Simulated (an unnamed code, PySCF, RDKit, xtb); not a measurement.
# CH5BF3N: ranking a sample of isomers, part 2 of 2

A sample of isomers of CH5BF3N is drawn. Aim: find which of them has the lowest free energy at 298.15 K, then its properties. The sample is small against all isomers, and the most stable one of this formula need not be in it.

xtb, the unnamed code and PySCF; isolated molecules. The steps go on from the part before.

### Step 13. Density, orbitals and dipole (PBE0/def2-SVPD)

File input.yaml:

```yaml
crystal:
  periodic: [false, false, false]
  atoms:
    - {symbol: C, position_ang: [-0.819595, 0.413052, -1.051734]}
    - {symbol: B, position_ang: [0.614544, -0.965770, 0.655441]}
    - {symbol: F, position_ang: [0.797038, -1.906602, -0.322753]}
    - {symbol: F, position_ang: [-0.522472, -1.145333, 1.397245]}
    - {symbol: F, position_ang: [1.733992, -0.704692, 1.398693]}
    - {symbol: "N", position_ang: [0.353418, 0.451755, -0.172403]}
    - {symbol: H, position_ang: [-1.699782, 0.187139, -0.437658]}
    - {symbol: H, position_ang: [-0.681357, -0.404114, -1.770055]}
    - {symbol: H, position_ang: [-0.965329, 1.362917, -1.584700]}
    - {symbol: H, position_ang: [1.208216, 0.645775, -0.697706]}
    - {symbol: H, position_ang: [0.270476, 1.189826, 0.529474]}
basis:
  gaussian:
    orbitals: def2-SVPD
total_charge: 0
hamiltonian:
  xc: {name: PBE0}
output: {forces: true, orbitals: {seedname: orbitals}}
```

Command:

```sh
$ dft run input.yaml --threads 2 --pin off --max-ram 5220MiB --events-out events.jsonl --progress --plain --runs-dir runs
```

What it wrote, shortened:

```text
Warning: RAYON_NUM_THREADS=2 ignored (pool sized by the plan → 2); use --threads N
Functional definition: PBE0
  name "PBE0"
[...]
1378 factors; their error is unknown
[...]
mean field -11421.74110414 eV, -419.7412436431 hartree, gradient 5.4e-5 eV, S^2 0.000000; 0 other end points of the search recorded, 0 dependent functions left out
[...]
reference -11421.74113767 eV, -419.7412448751 hartree; 25, 25 occupied and 144, 144 virtual orbitals, 1378 factors
[...]
Atom 6 at    -1.699782     0.187139    -0.437658 Å, force     0.030014     0.036338    -0.044304 eV/Å
Atom 7 at    -0.681357    -0.404114    -1.770055 Å, force    -0.014046     0.061443     0.012745 eV/Å
Atom 8 at    -0.965329     1.362917    -1.584700 Å, force     0.040065    -0.056281     0.055769 eV/Å
Atom 9 at     1.208216     0.645775    -0.697706 Å, force    -0.081646    -0.033225     0.039806 eV/Å
Atom 10 at     0.270476     1.189826     0.529474 Å, force    -0.007096    -0.076580    -0.058515 eV/Å
Dipole moment:    -0.262891     1.066324    -0.673511 e Å
```

It took 5.7 s on 2 threads of Arm Neoverse V1, shared host.

### Step 14. Frequencies after a tight-binding relaxation (GFN2-xTB)

File start.xyz:

```xyz
11
c608b
C     -0.819595     0.413052    -1.051734
B      0.614544    -0.965770     0.655441
F      0.797038    -1.906602    -0.322753
F     -0.522472    -1.145333     1.397245
F      1.733992    -0.704692     1.398693
N      0.353418     0.451755    -0.172403
H     -1.699782     0.187139    -0.437658
H     -0.681357    -0.404114    -1.770055
H     -0.965329     1.362917    -1.584700
H      1.208216     0.645775    -0.697706
H      0.270476     1.189826     0.529474
```

Command:

```sh
$ xtb start.xyz --gfn 2 --ohess tight
```

What it wrote, shortened:

```text
[...]
         ::                     SUMMARY                     ::
         :::::::::::::::::::::::::::::::::::::::::::::::::::::
         :: total energy             -23.204566912347 Eh    ::
         :: gradient norm              0.000121404586 Eh/a0 ::
         :: HOMO-LUMO gap             10.909122389953 eV    ::
         ::.................................................::
         :: SCC energy               -23.337001611749 Eh    ::
         :: -> isotropic ES            0.107345120284 Eh    ::
         :: -> anisotropic ES         -0.002028303553 Eh    ::
         :: -> anisotropic XC         -0.003804373274 Eh    ::
         :: -> dispersion             -0.004634086369 Eh    ::
         :: repulsion energy           0.132434699402 Eh    ::
         :: add. restraining           0.000000000000 Eh    ::
         :: total charge              -0.000000000000 e     ::
         :::::::::::::::::::::::::::::::::::::::::::::::::::::
[...]
          | TOTAL ENERGY              -23.204566912348 Eh   |
          | TOTAL ENTHALPY            -23.119333772982 Eh   |
          | TOTAL FREE ENERGY         -23.158439715533 Eh   |
          | GRADIENT NORM               0.000121373850 Eh/α |
[...]
```

### Step 15. Electronic excitations (TD-CAM-B3LYP/def2-SVPD)

An in-house driver calls PySCF's response routines at TD-CAM-B3LYP/def2-SVPD; it has no typed input.

What it wrote:

```text
coarse grid: 9592 points
cycle   1  E = -419.8850425763  dE =  5.765e-01  |g| = 8.051e-01  |ddm| = 5.452e+00
cycle   2  E = -419.8611512045  dE =  2.389e-02  |g| = 9.734e-01  |ddm| = 1.966e+00
cycle   3  E = -420.0021306186  dE = -1.410e-01  |g| = 3.703e-02  |ddm| = 7.862e-01
cycle   4  E = -420.0023595626  dE = -2.289e-04  |g| = 1.914e-02  |ddm| = 9.625e-02
cycle   5  E = -420.0024272631  dE = -6.770e-05  |g| = 6.851e-03  |ddm| = 3.556e-02
cycle   6  E = -420.0024367659  dE = -9.503e-06  |g| = 5.241e-04  |ddm| = 7.564e-03
final grid: 95080 points
cycle   7  E = -420.0468793742  dE = -5.092e-05  |g| = 3.743e-03  |ddm| = 1.115e-01
cycle   8  E = -420.0468802307  dE = -8.565e-07  |g| = 3.522e-03  |ddm| = 9.739e-03
cycle   9  E = -420.0468823293  dE = -2.099e-06  |g| = 3.438e-04  |ddm| = 3.692e-03
cycle  10  E = -420.0468823495  dE = -2.021e-08  |g| = 1.953e-04  |ddm| = 7.101e-04
cycle  11  E = -420.0468823571  dE = -7.627e-09  |g| = 3.545e-05  |ddm| = 2.517e-04
cycle  12  E = -420.0468823574  dE = -2.590e-10  |g| = 1.428e-05  |ddm| = 7.848e-05
converged SCF energy = -420.0468823574

Static polarisability (au): isotropic 38.298, principal 36.110 37.092 41.691

Singlet excitations
state   eV       nm        f      main configurations
  1   8.7716    141.3   0.01491   H->L 0.95
  2   9.5325    130.1   0.00004   H-1->L 0.90
  3  10.0543    123.3   0.00662   H-3->L 0.71, H->L+1 0.15
  4  10.0940    122.8   0.01581   H-2->L 0.56, H->L+2 0.36
  5  10.1999    121.6   0.07545   H->L+1 0.71, H-3->L 0.16
  6  10.2292    121.2   0.00053   H->L+2 0.57, H-2->L 0.32
  7  10.3746    119.5   0.02053   H-4->L 0.51, H-6->L 0.40
  8  10.6859    116.0   0.01671   H-5->L 0.64, H-1->L+2 0.15

Triplet excitations (Tamm-Dancoff, eV): 8.4968 9.4746 9.8744
```

The roots found:

| excited state | energy (eV) | strength |
| --- | --- | --- |
| 1 | 8.772 | 0.0149 |
| 2 | 9.533 | 0.0000 |
| 3 | 10.054 | 0.0066 |
| 4 | 10.094 | 0.0158 |
| 5 | 10.200 | 0.0755 |
| 6 | 10.229 | 0.0005 |
| 7 | 10.375 | 0.0205 |
| 8 | 10.686 | 0.0167 |

### Step 16. NMR shieldings (GIAO PBE0/pcSseg-1)

An in-house driver calls PySCF's response routines at GIAO PBE0/pcSseg-1; it has no typed input.

What it wrote:

```text
coarse grid: 9592 points
cycle   1  E = -419.8507726649  dE =  5.335e-01  |g| = 8.119e-01  |ddm| = 2.621e+00
cycle   2  E = -419.7892629867  dE =  6.151e-02  |g| = 1.095e+00  |ddm| = 9.634e-01
cycle   3  E = -419.9555601676  dE = -1.663e-01  |g| = 4.725e-02  |ddm| = 5.089e-01
cycle   4  E = -419.9558708998  dE = -3.107e-04  |g| = 2.821e-02  |ddm| = 4.728e-02
cycle   5  E = -419.9560269238  dE = -1.560e-04  |g| = 5.644e-03  |ddm| = 1.859e-02
cycle   6  E = -419.9560332578  dE = -6.334e-06  |g| = 1.153e-03  |ddm| = 3.913e-03
final grid: 95080 points
cycle   7  E = -419.9970531285  dE = -5.228e-05  |g| = 6.333e-03  |ddm| = 1.666e-02
cycle   8  E = -419.9970513774  dE =  1.751e-06  |g| = 7.067e-03  |ddm| = 7.349e-03
cycle   9  E = -419.9970605651  dE = -9.188e-06  |g| = 4.212e-04  |ddm| = 3.902e-03
cycle  10  E = -419.9970605914  dE = -2.637e-08  |g| = 2.098e-04  |ddm| = 3.288e-04
cycle  11  E = -419.9970605997  dE = -8.278e-09  |g| = 4.964e-05  |ddm| = 1.251e-04
cycle  12  E = -419.9970606001  dE = -4.075e-10  |g| = 1.210e-05  |ddm| = 3.025e-05
converged SCF energy = -419.9970606001

GIAO shielding tensors (ppm)
atom      isotropic    diamagn.    paramagn.     s11        s22        s33       span
  0 C      156.847     246.105     -89.258    139.309    145.202    186.030     46.720
  1 B      102.917     189.127     -86.210     90.176    108.677    109.898     19.722
  2 F      349.788     470.771    -120.983    315.747    338.798    394.819     79.072
  3 F      349.792     471.526    -121.734    315.855    338.770    394.751     78.897
  4 F      334.052     470.064    -136.012    302.852    319.368    379.936     77.084
  5 N      203.468     322.117    -118.649    190.413    207.677    212.315     21.902
  6 H       28.500      29.119      -0.619     23.779     27.737     33.984     10.205
  7 H       28.502      28.832      -0.330     23.783     27.736     33.987     10.205
  8 H       29.049      28.141       0.909     24.292     26.716     36.140     11.849
  9 H       29.096      31.958      -2.862     23.306     26.467     37.515     14.209
 10 H       29.096      32.554      -3.457     23.301     26.472     37.517     14.216
```

Isotropic shieldings (absolute, not shifts):

| atoms | shielding (ppm) |
| --- | --- |
| C1 | 156.8 |
| B2 | 102.9 |
| F3 | 349.8 |
| F4 | 349.8 |
| F5 | 334.1 |
| N6 | 203.5 |
| H7 | 28.50 |
| H8 | 28.50 |
| H9 | 29.05 |
| H10 | 29.10 |
| H11 | 29.10 |

### Step 17. The cation at the same geometry (PBE0/def2-SVPD)

File input.yaml:

```yaml
crystal:
  periodic: [false, false, false]
  atoms:
    - symbol: C
      position_ang: [-0.819595, 0.413052, -1.051734]
    - symbol: B
      position_ang: [0.614544, -0.965770, 0.655441]
    - symbol: F
      position_ang: [0.797038, -1.906602, -0.322753]
    - symbol: F
      position_ang: [-0.522472, -1.145333, 1.397245]
    - symbol: F
      position_ang: [1.733992, -0.704692, 1.398693]
    - symbol: N
      position_ang: [0.353418, 0.451755, -0.172403]
    - symbol: H
      position_ang: [-1.699782, 0.187139, -0.437658]
    - symbol: H
      position_ang: [-0.681357, -0.404114, -1.770055]
    - symbol: H
      position_ang: [-0.965329, 1.362917, -1.584700]
    - symbol: H
      position_ang: [1.208216, 0.645775, -0.697706]
    - symbol: H
      position_ang: [0.270476, 1.189826, 0.529474]
basis:
  gaussian:
    orbitals: def2-SVPD
total_charge: 1
magnetization:
  spin_polarized: true
  initial_magnetization: 1
hamiltonian:
  xc: pbe0
```

Command:

```sh
$ dft run input.yaml --threads 2 --pin off --max-ram 5220MiB --events-out events.jsonl --progress --plain --runs-dir runs
```

What it wrote, shortened:

```text
Warning: RAYON_NUM_THREADS=2 ignored (pool sized by the plan → 2); use --threads N
Functional definition: PBE0
  name "PBE0"
[...]
1378 factors; their error is unknown
[...]
mean field -11409.39499452 eV, -419.2875324829 hartree, gradient 5.8e-6 eV, S^2 0.755006; 6 other end points of the search recorded, 0 dependent functions left out
reference -11409.39503200 eV, -419.2875338601 hartree; 25, 24 occupied and 144, 145 virtual orbitals, 1378 factors
Total energy: -11409.39503200 eV, -419.2875338601 hartree
```

Wall time 29 s (2 threads of Arm Neoverse V1, shared host); peak memory 0.76 GiB.

Difference from the parent: 12.35 eV.

### Step 18. The anion at the same geometry (PBE0/def2-SVPD)

Changes to input.yaml since step 17:

```diff
@@ -28,3 +28,3 @@
     orbitals: def2-SVPD
-total_charge: 1
+total_charge: -1
 magnetization:
@@ -34 +34,3 @@
   xc: pbe0
+scf:
+  lower_state_search: "off"
```

Command:

```sh
$ dft run input.yaml --threads 2 --pin off --max-ram 5220MiB --events-out events.jsonl --progress --plain --runs-dir runs
```

What it wrote, shortened:

```text
Warning: RAYON_NUM_THREADS=2 ignored (pool sized by the plan → 2); use --threads N
Functional definition: PBE0
  name "PBE0"
[...]
1378 factors; their error is unknown
[...]
mean field -11420.65058516 eV, -419.7011678098 hartree, gradient 6.2e-6 eV, S^2 0.750369; 0 other end points of the search recorded, 0 dependent functions left out
reference -11420.65062300 eV, -419.7011692001 hartree; 26, 25 occupied and 143, 144 virtual orbitals, 1378 factors
Total energy: -11420.65062300 eV, -419.7011692001 hartree
Checks for a lower state left out: stability, starts, cluster_reference, orbital_swaps, neighbouring_geometries, increment
```

Wall time 7.2 s (2 threads of Arm Neoverse V1, shared host); peak memory 0.47 GiB.

Parent less the species with the added electron: -1.09 eV. The extra electron isn't bound at this geometry, so the number measures the basis, not the molecule.

### Step 19. The triplet at the same geometry (PBE0/def2-SVPD)

File input.yaml:

```yaml
crystal:
  periodic: [false, false, false]
  atoms:
    - {symbol: C, position_ang: [-0.819595, 0.413052, -1.051734]}
    - {symbol: B, position_ang: [0.614544, -0.965770, 0.655441]}
    - {symbol: F, position_ang: [0.797038, -1.906602, -0.322753]}
    - {symbol: F, position_ang: [-0.522472, -1.145333, 1.397245]}
    - {symbol: F, position_ang: [1.733992, -0.704692, 1.398693]}
    - {symbol: "N", position_ang: [0.353418, 0.451755, -0.172403]}
    - {symbol: H, position_ang: [-1.699782, 0.187139, -0.437658]}
    - {symbol: H, position_ang: [-0.681357, -0.404114, -1.770055]}
    - {symbol: H, position_ang: [-0.965329, 1.362917, -1.584700]}
    - {symbol: H, position_ang: [1.208216, 0.645775, -0.697706]}
    - {symbol: H, position_ang: [0.270476, 1.189826, 0.529474]}
basis:
  gaussian:
    orbitals: def2-SVPD
magnetization:
  spin_polarized: true
  initial_magnetization: 2
hamiltonian:
  xc: {name: PBE0}
```

Command:

```sh
$ dft run input.yaml --threads 2 --pin off --max-ram 5220MiB --events-out events.jsonl --progress --plain --runs-dir runs
```

What it wrote, shortened:

```text
Warning: RAYON_NUM_THREADS=2 ignored (pool sized by the plan → 2); use --threads N
Functional definition: PBE0
  name "PBE0"
[...]
1378 factors; their error is unknown
[...]
mean field -11413.27478242 eV, -419.4301120585 hartree, gradient 3.7e-5 eV, S^2 2.004535; 4 other end points of the search recorded, 0 dependent functions left out
reference -11413.27482793 eV, -419.4301137308 hartree; 26, 24 occupied and 143, 145 virtual orbitals, 1378 factors
Total energy: -11413.27482793 eV, -419.4301137308 hartree
```

It took 13 s on 2 threads of Arm Neoverse V1, shared host; peak memory 0.52 GiB.

It lies 8.47 eV above the singlet.

### Step 20. Summary of results

What follows sums up all 2 parts.

```
                                                   quantity                                                                    value
                                     lowest structure found                                          C[NH2+][B-](F)(F)F, singlet, Cs
                                              next finalist                   [NH3+]C[B-](F)(F)F, singlet, 31.9 kcal/mol higher in G
                  share at equilibrium, among the finalists                                                                  100.0 %
                                                     funnel  21 starts, 16 minima at GFN2-xTB, 7 screening runs, 3 relaxed, 3 ranked
harmonic wavenumbers, lowest and highest (PBE0-D4/def2-SVP)                                                         68 and 3589 cm⁻¹
                        rotational constants, same geometry                                            0.1565, 0.08874, 0.08804 cm⁻¹
                             dipole moment (PBE0/def2-SVPD)                                                                   6.19 D
                               HOMO energy (PBE0/def2-SVPD)                                                                -10.08 eV
                               LUMO energy (PBE0/def2-SVPD)                                                                 -0.18 eV
                             HOMO–LUMO gap (PBE0/def2-SVPD)                                                                  9.90 eV
                 lowest excitation (TD-CAM-B3LYP/def2-SVPD)                                                      8.77 eV (f = 0.015)
               strongest of the states computed, same level                                                     10.20 eV (f = 0.075)
        lowest triplet excitation, same level, Tamm-Dancoff                                                                  8.50 eV
                                 vertical ionisation energy                                                                 12.35 eV
                                 vertical electron affinity                       -1.09 eV (unbound: the value depends on the basis)
                              vertical triplet less singlet                                                                 +8.47 eV
```

In words: `C[NH2+][B-](F)(F)F` comes out lowest. The margin of 31.9 kcal/mol over the next finalist is beyond the usual error of the last level; it says nothing of structures that weren't ranked. GFN2-xTB, HF/STO-3G, r2SCAN-D4/def2-SVP, PBE0-D4/def2-SVP, HF/def2-SVP and MP2/def2-SVP already put its bonding pattern lowest among the structures in one piece. The search is not exhaustive (a finite list of starts, one conformer a finalist), so a lower isomer can't be ruled out. Only 9 drawn patterns were tried, so whole families of isomers are missing, and the result ranks this sample alone. The lowest isomer need not be the one that is made and kept in a bottle, which depends on barriers.
